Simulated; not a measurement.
# LiPb: properties of a relaxed candidate, part 2 of 3

Aim: for this structure of LiPb, compute bands, density of states and charges, tighten the relaxation, test it by its phonons and repeat the electronic structure at other levels of theory.

DFT PBE, scalar-relativistic, plane waves, PAW. Earlier steps stand in the parts before.

## 4. Linear response at Γ

input.yaml reads:

```yaml
crystal:
  lattice:
    - [3.4517646141, 3.0e-09, 0.0]
    - [-1.7258823096, 2.9893158422, 0.0]
    - [0.0, 0.0, 4.6760198491]
  atoms:
    - { symbol: Li, position: [0.0, 0.0, 0.0] }
    - { symbol: Pb, position: [0.3333333333, 0.6666666667, 0.5] }
basis:
  ecutwfc: 420
kpoints:
  mp_grid: { grid: [18, 18, 12] }
hamiltonian:
  xc: pbe
scf:
  occupations: { method: fermi_dirac, width: 0.15 }
output:
  eigenvalues: true
phonons:
  method: dfpt
  eigenvectors: true
```

On the command line:

```console
$ dft run input.yaml --threads 1 --pin off --max-ram 2048MiB --backend cpu --events-out ev --progress --plain --runs-dir out
```

The program printed:

```text
Warning: RAYON_NUM_THREADS=1 ignored (pool sized by the plan → 1); use --threads N
zone centre: on kpoints.mp_grid the ground state, and the responses unless they are solved on pairs of k-points, stand on 637 of the mesh's 3888 k-points, reduced under 4 symmetry operations, with k and −k counted as one. Each operation leaves every solved displacement unchanged or reverses it
Engine: dft, aarch64-unknown-linux-gnu
Pseudopotentials: kind: paw
Pseudopotential: Li, paw, valence charge 3, recommended cutoff 420 eV (normal), Li.paw
Pseudopotential: Pb, paw, valence charge 14, recommended cutoff 420 eV (normal), Pb.paw
Functional definition: PBE
  parameter kappa = 0.804
  parameter beta = 0.06672455060314922
  exchange = pbe_x(kappa = kappa, mu = beta*pi^2/3)
  correlation = pbe_c(beta = beta)
Crystal: 2 atoms, lattice volume = 48.249 Å³
Basis set: ecut = 420 eV, 939 PW (Γ), exchange–correlation on 48×48×64 points (8 copies of the dense FFT grid, shifted against one another)
Bands: 13, of which v1, the nominal top of the filled ones, is band 9 counted from 1 (8 counted from 0)
Symmetry: 12 space group operations
k-points: 637 of 3888 (irreducible under 4 space group operations, time reversal used)
Non-local potential: Li, projectors of the file, l = 0: 3, l = 1: 2, l = 2: 1
Non-local potential: Pb, projectors of the file, l = 0: 2, l = 1: 2, l = 2: 2, l = 3: 2
PAW form: soft (Blöchl's): semilocal exchange-correlation on the pseudo side does not see the compensation charge
PAW one-centre angular grid: Li, 110 points (default); XC on 64 Gauss nodes
PAW one-centre angular grid: Pb, 590 points (default); XC on 64 Gauss nodes
Initial density: superposition of atomic densities (neutral atoms: chi_scale 0, normalization atom), corrected by the library's trained network
Initial wavefunctions: pseudopotential atomic-orbital guess
Functional: x = pbe(κ = 0.804, μ = 0.2195149727645171), c = pbe(β = 0.06672455060314922)
SCF iter   1: F=—  HF=-12111.562432 eV  |F-HF|=—  |Δ(HF+E_count)|=         —  Δρ=1.23e-3  dr2=1.57e-3  ethr=1.77e-3  ⟨swp⟩=5.6  Hψ=46563  notcnv=0
preconditioner: auto → none  [metal: Δε(μ)=0.038 eV  Ē_g=17.522 eV  σ=0.150 eV  W_gap=0.06  n_scr=8 (ndim 8)  ℏωp=20.7 eV  f_vac=0.000  D(μ)=0.76/eV (n_scr^D=2)  sad-step TF]
SCF iter   2: F=—  HF=-12111.561702 eV  |F-HF|=—  |Δ(HF+E_count)|=   7.30e-4  Δρ=9.35e-4  dr2=1.31e-3  ethr=9.22e-6  ⟨swp⟩=2.2  Hψ=17363  notcnv=0
SCF iter   3: F=—  HF=-12111.561488 eV  |F-HF|=—  |Δ(HF+E_count)|=   2.14e-4  Δρ=4.31e-4  dr2=1.23e-4  ethr=7.68e-6  ⟨swp⟩=2.1  Hψ=10030  notcnv=0
SCF iter   4: F=—  HF=-12111.561537 eV  |F-HF|=—  |Δ(HF+E_count)|=   4.91e-5  Δρ=1.96e-4  dr2=4.27e-5  ethr=7.26e-7  ⟨swp⟩=2.0  Hψ=9241  notcnv=0
SCF iter   5: F=—  HF=-12111.561524 eV  |F-HF|=—  |Δ(HF+E_count)|=   1.30e-5  Δρ=5.04e-5  dr2=2.86e-6  ethr=2.51e-7  ⟨swp⟩=2.6  Hψ=12966  notcnv=0
SCF iter   6: F=—  HF=-12111.561522 eV  |F-HF|=—  |Δ(HF+E_count)|=   2.19e-6  Δρ=1.22e-5  dr2=1.58e-7  ethr=1.68e-8  ⟨swp⟩=2.8  Hψ=13061  notcnv=0
SCF iter   7: F=—  HF=-12111.561522 eV  |F-HF|=—  |Δ(HF+E_count)|=   6.23e-7  Δρ=4.51e-6  dr2=2.32e-8  ethr=9.30e-10  ⟨swp⟩=1.8  Hψ=8953  notcnv=0
SCF iter   8: F=—  HF=-12111.561522 eV  |F-HF|=—  |Δ(HF+E_count)|=   8.86e-9  Δρ=1.61e-6  dr2=3.20e-9  ethr=1.36e-10  ⟨swp⟩=2.8  Hψ=13393  notcnv=0
SCF iter   9: F=—  HF=-12111.561522 eV  |F-HF|=—  |Δ(HF+E_count)|=   1.32e-9  Δρ=1.71e-7  dr2=3.64e-11  ethr=1.88e-11  ⟨swp⟩=2.9  Hψ=13393  notcnv=0
SCF iter  10: F=-12111.561522 eV  HF=-12111.561522 eV  |F-HF|=3.64e-12  |Δ(HF+E_count)|=  1.46e-11  Δρ=4.11e-9  dr2=9.55e-15  ethr=1.00e-12  ⟨swp⟩=6.7  Hψ=38749  notcnv=0
SCF 1 converged in 10 iterations: F = -12111.561522 eV  dr2 = 9.55e-15
DFPT response loops at Γ: preconditioner auto → Kerker (q_TF=auto, 2.293 Å⁻¹) (partly filled bands, converged f_vac=0.000); β = 1.00, the filter's whole step (`scf.mixing.beta` (0.50) is not read by the response loops under this deck's `scf.mixing.preconditioner`; to damp them name `kerker` or `kerker_dos`, under which they read `scf.mixing.beta`, and type it under 1.00, their step now; both keys bind the ground state too); Broyden in place of MSR1
SCF converged after 10 iterations
Free energy (F): -12111.561522 eV
Harris-Foulkes:  -12111.561522 eV  (|F-HF|=3.64e-12)
Internal energy: -12111.504939 eV  (E = F + TS)
E sigma→0 (E₀):  -12111.533231 eV
Entropy (-TS):   -0.056583 eV (-28.291 meV/atom)
Fermi energy:    7.246720 eV
--- Per-component energies (eV) ---
  E_band       = -158.682981
  E_kinetic    = 311.295213
  E_local      = -1365.733987  (includes V_loc(G=0)·N_el)
  E_nonlocal   = 316.210501
  E_hartree    = 537.556088
  E_xc         = -230.910150
  E_vxc        = -145.685081  (∫ρ·V_xc dr)
  E_paw        = -10427.980207  (= ΣΔE_a)
  E_vpaw       = -349.881859  (= ΣTr[D̂ρ^β])
  E_aug_tail   = 0.000056  (compensation charges beyond the density's cutoff)
  E_ewald      = -1251.942454
  E_smearing   = -0.056583  (= −TS)
  E_closure    = 0.000000  (closes the sum)
  Σ components = -12111.561522   (vs F -12111.561522, Δ=0.00e0)
--- Band table (eV; the first three rows and the last of 637) ---
  k-point 0: bands = ["-39.3778", "-9.5756", "-9.5756", "-9.5630", "-9.3677", "-9.3677", "-3.1890", "5.6003", "8.7063", "13.8365", "13.8365", "17.0932", "17.0932"]
  k-point 1: bands = ["-39.3778", "-9.5756", "-9.5756", "-9.5620", "-9.3679", "-9.3679", "-3.1744", "5.3445", "9.0770", "13.8724", "13.8724", "17.0965", "17.0965"]
  k-point 2: bands = ["-39.3778", "-9.5755", "-9.5755", "-9.5594", "-9.3685", "-9.3685", "-3.1335", "4.8076", "9.9600", "13.9754", "13.9754", "17.1006", "17.1006"]
  k-point 636: bands = ["-39.3749", "-9.5596", "-9.4992", "-9.4362", "-9.4317", "-9.3146", "-0.1078", "5.6544", "5.9331", "8.0035", "10.2139", "12.2145", "17.3207"]
--- Phonons (Γ-DFPT): 4 representative perturbations + reference, on 637 of 3888 k-points (Σ response iterations 14) ---
  k mesh reduced under 4 symmetry operations, with k and −k counted as one. Each operation leaves every solved displacement unchanged or reverses it
  ASR residual: 4.684e-5 → 0.000e0 eV/Å²; symmetrization residual: 1.393e-6 eV/Å²
  ASR residual per site (eV/Å²): 4.68e-5 2.72e-5
  Γ frequencies (cm⁻¹): 0.00 0.00 0.00 163.16 163.16 323.56
  non-analytic LO–TO correction: not included (Born effective charges unavailable; polar crystals: no LO–TO splitting at Γ)
```

Wall time 3 min (1 thread of Arm Neoverse V1, shared host); peak memory 1.3 GiB.

The optical modes at Γ, the three translations left out (i: imaginary):

| cm⁻¹ | THz | modes |
| --- | --- | --- |
| 163 | 4.89 | 2 |
| 324 | 9.70 | 1 |

Displacements in the lowest optical mode (163 cm⁻¹), eigenvector over the root of the mass, scaled so that the longest move is 1. It is one member of a degenerate level, so its direction within the level is arbitrary.

| atom | x | y | z |
| --- | --- | --- | --- |
| Li1 | 1.00 | 0.00 | 0.00 |
| Pb2 | -0.03 | 0.00 | 0.00 |

Displacements in the highest mode (324 cm⁻¹), eigenvector over the root of the mass, scaled so that the longest move is 1.

| atom | x | y | z |
| --- | --- | --- | --- |
| Li1 | 0.00 | 0.00 | 1.00 |
| Pb2 | 0.00 | 0.00 | -0.03 |

## 5. Level of theory: r2SCAN

input.yaml reads:

```yaml
crystal:
  lattice:
    - [3.4489765147, 3.0e-09, 0.0]
    - [-1.7244882599, 2.9869012773, 0.0]
    - [0.0, 0.0, 4.6702592933]
  atoms:
    - { symbol: Li, position: [0.0, 0.0, 0.0] }
    - { symbol: Pb, position: [0.3333333333, 0.6666666667, 0.5] }
basis:
  ecutwfc: 500
kpoints:
  mp_grid: { grid: [18, 18, 12] }
  band_path:
    path:
      - [[0.0, 0.0, 0.0], [0.5, 0.0, 0.0], [0.33333333, 0.33333333, 0.0], [0.0, 0.0, 0.0], [0.0, 0.0, 0.5], [0.5, 0.0, 0.5], [0.33333333, 0.33333333, 0.5], [0.0, 0.0, 0.5]]
      - [[0.5, 0.0, 0.5], [0.5, 0.0, 0.0]]
      - [[0.33333333, 0.33333333, 0.5], [0.33333333, 0.33333333, 0.0]]
    npoints: 14
hamiltonian:
  xc: r2scan
scf:
  occupations: { method: gaussian, width: 0.1 }
  n_extra_bands: 6
output:
  forces: true
  stress: true
  eigenvalues: true
  populations: true
  dos: { projected: true, de: 0.02, nscf_kmesh: { grid: [22, 22, 15] } }
  bader: true
  write_density: true
  write_potential: true
  elf: true
  volumetric_format: npy
```

On the command line:

```console
$ dft run input.yaml --threads 1 --pin off --max-ram 2048MiB --backend cpu --events-out ev --progress --plain --runs-dir out
```

The program printed:

```text
Warning: RAYON_NUM_THREADS=1 ignored (pool sized by the plan → 1); use --threads N
scf.n_extra_bands = 6 over 9 filled bands (N_el = 17.0): the run solves 15 bands
[... 2 set-up lines as earlier in the session ...]
Pseudopotential: Li, paw, valence charge 3, recommended cutoff 500 eV (meta_gga), Li.paw
Pseudopotential: Pb, paw, valence charge 14, recommended cutoff 500 eV (meta_gga), Pb.paw
Functional definition: r2SCAN
  parameter k0 = 0.174
  parameter k1 = 0.065
  parameter a1 = 4.9479
  exchange = r2scan_x(k0 = k0, k1 = k1, a1 = a1)
  correlation = r2scan_c
Crystal: 2 atoms, lattice volume = 48.112 Å³
Basis set: ecut = 500 eV, 1253 PW (Γ), exchange–correlation on 108×108×144 points (64 copies of the dense FFT grid, shifted against one another)
Bands: 15, of which v1, the nominal top of the filled ones, is band 9 counted from 1 (8 counted from 0)
[... 2 set-up lines as earlier in the session ...]
k-points: 259 of 3888 (time reversal used)
[... 3 set-up lines as earlier in the session ...]
PAW frozen core: Pb, regenerated for the run's functional (the file was generated under x = pbe(κ = 0.804, μ = 0.2195149727645171), c = pbe(β = 0.06672455060314922))
PAW one-centre angular grid: Li, 302 points (default); XC on 327 of its mesh's 2665 points in the sphere
PAW one-centre angular grid: Pb, 590 points (default); XC on 160 Gauss nodes
[... 2 set-up lines as earlier in the session ...]
Functional: x = r2scan, c = r2scan; τ floored in thin density (d = 2e-4 eV/Å³)
SCF iter   1: F=—  HF=-12126.495169 eV  |F-HF|=—  |Δ(HF+E_count)|=         —  Δρ=5.89e-3  dr2=1.21e-2  dr2_τ=2.83e-3  ethr=1.77e-3  ⟨swp⟩=5.8  Hψ=23141  notcnv=0  defer=14
preconditioner: auto → none  [metal: Δε(μ)=0.039 eV  Ē_g=20.283 eV  σ=0.100 eV  W_gap=0.21  n_scr=8 (ndim 8)  ℏωp=20.7 eV  f_vac=0.000  D(μ)=0.59/eV (n_scr^D=2)  sad-step TF]
SCF iter   2: F=—  HF=-12126.513102 eV  |F-HF|=—  |Δ(HF+E_count)|=   1.79e-2  Δρ=3.06e-3  dr2=4.36e-3  dr2_τ=7.25e-5  ethr=7.10e-5  ⟨swp⟩=2.0  Hψ=9414  notcnv=0  defer=428
SCF iter   3: F=—  HF=-12126.513636 eV  |F-HF|=—  |Δ(HF+E_count)|=   5.33e-4  Δρ=4.02e-4  dr2=1.03e-4  dr2_τ=1.08e-5  ethr=2.56e-5  ⟨swp⟩=2.1  Hψ=5528  notcnv=0  defer=428
SCF iter   4: F=—  HF=-12126.513703 eV  |F-HF|=—  |Δ(HF+E_count)|=   6.77e-5  Δρ=1.25e-4  dr2=1.53e-5  dr2_τ=2.64e-7  ethr=6.05e-7  ⟨swp⟩=2.6  Hψ=4986  notcnv=0  defer=428
SCF iter   5: F=—  HF=-12126.513713 eV  |F-HF|=—  |Δ(HF+E_count)|=   9.16e-6  Δρ=4.02e-5  dr2=9.24e-7  dr2_τ=1.91e-8  ethr=9.00e-8  ⟨swp⟩=2.9  Hψ=5339  notcnv=0  defer=428
SCF iter   6: F=-12126.513714 eV  HF=-12126.513714 eV  |F-HF|=5.11e-8  |Δ(HF+E_count)|=   1.11e-6  Δρ=6.64e-6  dr2=3.42e-8  dr2_τ=6.83e-10  ethr=5.88e-10  ⟨swp⟩=14.7  Hψ=28238  notcnv=0
SCF 1 converged in 6 iterations: F = -12126.513714 eV  dr2 = 3.42e-8
  Residual-converged pass: ⟨swp⟩=1.0  Hψ=4928  notcnv=0  max |occ|·‖R‖ = 7.0e-9 eV (tolerance 1.0e-8 eV)  dr2=3.42e-8  dr2_τ=6.83e-10  dr2_onsite=7.18e-9  max |Δocc| = 2.3e-10
NSCF: frozen V_eff on 129 k-points
NSCF: frozen V_eff on 416 k-points
SCF converged after 6 iterations
Free energy (F): -12126.513714 eV
Harris-Foulkes:  -12126.513714 eV  (|F-HF|=5.11e-8)
Internal energy: -12126.510634 eV  (E = F + TS)
E sigma→0 (E₀):  -12126.512174 eV
Entropy (-TS):   -0.003080 eV (-1.540 meV/atom)
Fermi energy:    7.190466 eV
--- Per-component energies (eV) ---
  E_band       = -169.756889
  E_kinetic    = 310.972146
  E_local      = -1366.566999  (includes V_loc(G=0)·N_el)
  E_nonlocal   = 316.945701
  E_hartree    = 539.490670
  E_xc         = -217.645762
  E_vxc        = -159.250828  (∫ρ·V_xc dr)
  E_paw        = -10457.466446  (= ΣΔE_a)
  E_vpaw       = -362.681309  (= ΣTr[D̂ρ^β])
  E_aug_tail   = -0.000089  (compensation charges beyond the density's cutoff)
  E_vtau       = 11.846417  (kinetic-family band-sum trace: ∫τ·v_τ [+ j·A + Jᵃ·Aᵃ] dr)
  E_ewald      = -1253.205357
  E_core_change = 0.965502  (= ΣΔE_core)
  E_smearing   = -0.003080  (= −TS)
  E_closure    = 0.000000  (closes the sum)
  Σ components = -12126.513714   (vs F -12126.513714, Δ=0.00e0)
--- Forces (eV/Å), atoms counted from 1 ---
  atom   1  Li     0.00000000     0.00000000     0.00000000
  atom   2  Pb    -0.00000000     0.00000000     0.00000000
  max |Σ_I F_I| component: 1.39e-17 eV/Å
--- Stress (GPa, compression-positive) ---
       -0.791510       0.000000       0.000000
        0.000000      -0.791510       0.000000
        0.000000       0.000000      -0.543475
  P = ⅓ Tr σ = -0.7088 GPa (-7.088 kbar)
--- Band table (eV; the first three rows and the last of 259) ---
  k-point 0: bands = ["-41.0263", "-10.2423", "-10.2423", "-10.2184", "-10.0103", "-10.0103", "-3.7618", "5.4213", "9.0332", "14.2010", "14.2010", "17.9971", "17.9971", "18.1904", "18.6259"]
  k-point 1: bands = ["-41.0263", "-10.2423", "-10.2423", "-10.2172", "-10.0105", "-10.0105", "-3.7452", "5.1636", "9.4132", "14.2378", "14.2378", "18.0084", "18.0084", "18.1487", "18.6548"]
  k-point 2: bands = ["-41.0263", "-10.2422", "-10.2422", "-10.2141", "-10.0112", "-10.0112", "-3.6987", "4.6086", "10.3377", "14.3429", "14.3429", "18.0340", "18.0361", "18.0361", "18.7432"]
  k-point 258: bands = ["-41.0230", "-10.1351", "-10.1343", "-10.1210", "-10.1094", "-9.9869", "0.3954", "5.4567", "6.0262", "6.5790", "9.7120", "11.9750", "19.1726", "19.3615", "21.9877"]
--- Löwdin populations: 2 sites ---
  site symbol       q [e]
     0     Li      2.3653
     1     Pb     14.5471
  spilling = 0.005155 (of n_electrons = 17.000000)
--- Bader charges: 2 sites ---
  site symbol  charge [e]  shift [e]
     0     Li      0.8651     0.0006
     1     Pb     -0.8651     0.0006
  estimated error of the sums over rays = 2.0e-4 e
```

Run time: 1.9 min. Hardware: 1 thread of Arm Neoverse V1, shared host; peak memory 0.64 GiB.

Per atom:

| atom | Löwdin electrons | Bader charge (e) | Bader volume (Å³) |
| --- | --- | --- | --- |
| Li1 | 2.37 | +0.87 | 4.3 |
| Pb2 | 14.55 | -0.87 | 43.8 |

bands.tsv at the labelled points (eV, zero at the Fermi level; the bands nearest the Fermi level):

| point | band 7 | band 8 | band 9 | band 10 | band 11 | band 12 |
| --- | --- | --- | --- | --- | --- | --- |
| Γ | -10.95 | -1.77 | 1.84 | 7.01 | 7.01 | 10.81 |
| M | -7.72 | -3.60 | 1.77 | 3.41 | 3.93 | 5.36 |
| K | -7.18 | -1.91 | -1.80 | 2.68 | 5.13 | 5.66 |
| Γ | -10.95 | -1.77 | 1.84 | 7.01 | 7.01 | 10.81 |
| A | -10.68 | -4.06 | 7.68 | 7.68 | 8.42 | 8.84 |
| L | -7.35 | -3.30 | -1.33 | 2.56 | 4.16 | 7.96 |
| H | -6.79 | -1.73 | -1.16 | -0.61 | 2.52 | 4.79 |
| A | -10.68 | -4.06 | 7.68 | 7.68 | 8.42 | 8.84 |
| L | -7.35 | -3.30 | -1.33 | 2.56 | 4.16 | 7.96 |
| M | -7.72 | -3.60 | 1.77 | 3.41 | 3.93 | 5.36 |
| H | -6.79 | -1.73 | -1.16 | -0.61 | 2.52 | 4.79 |
| K | -7.18 | -1.91 | -1.80 | 2.68 | 5.13 | 5.66 |

Counts of states by energy window (eV from the Fermi level), total and by projection:

```
from  to  total  Li 2s  Pb 6s  Pb 6p
  -8  -7   0.69   0.01   0.63   0.04
  -7  -6   0.02   0.00   0.02   0.00
  -6  -5   0.00   0.00   0.00   0.00
  -5  -4   0.00   0.00   0.00   0.00
  -4  -3   0.37   0.05   0.01   0.30
  -3  -2   0.92   0.07   0.05   0.77
  -2  -1   0.88   0.06   0.06   0.73
  -1   0   0.82   0.03   0.06   0.69
   0   1   0.66   0.02   0.05   0.56
   1   2   0.59   0.01   0.04   0.49
   2   3   0.73   0.14   0.05   0.40
   3   4   1.08   0.26   0.04   0.48
   4   5   1.10   0.21   0.02   0.39
   5   6   0.91   0.18   0.01   0.25
```

A further 13 or so states lie below the table's range.

Density in a lattice plane of the grid's cell (edges 3.45 and 4.67 Å, at 0.667 of the third edge), which holds Pb.

Ten even steps from '0' (0.03 e/Å³) to '9' (10.43 e/Å³):
```
000000000000000000
000000000000000000
000000000000000000
000000000000000000
000000000000000000
000000000000000000
000012221000000000
000134443100000000
001247874210000000
001358985310000000
001247874210000000
000134443100000000
000012221000000000
000000000000000000
000000000000000000
000000000000000000
000000000000000000
000000000000000000
000000000000000000
000000000000000000
```
Columns run along the first of these edges and rows up along the second, over one cell in 18 and 20 even steps from the bottom left corner. Atoms in the plane (fractional): Pb at (0.33, 0.50).

ELF in the same plane.

Ten even steps from '0' (0.00) to '9' (0.55):
```
245777777764210000
467889998876421112
678999999997642224
789999999998754345
788877777888765456
777777777777765456
667765556776664445
667632123576654445
666410001466654445
676300000367654345
666410001466654445
667632123576654445
667765556776664445
777777777777765456
788877777888765456
789999999998754345
678999999997642224
467889998876421112
245777777764210000
135667776653100000
```
Columns run along the first of these edges and rows up along the second, over one cell in 18 and 20 even steps from the bottom left corner. Atoms in the plane (fractional): Pb at (0.33, 0.50).

Both are smooth fields of the valence electrons: close to the nuclei they are not physical.

The highest ELF values outside the cores: 0.56 beside Pb, off the lines to its neighbours, 1.6 Å from Pb.

(Continued in part 3 of 3.)
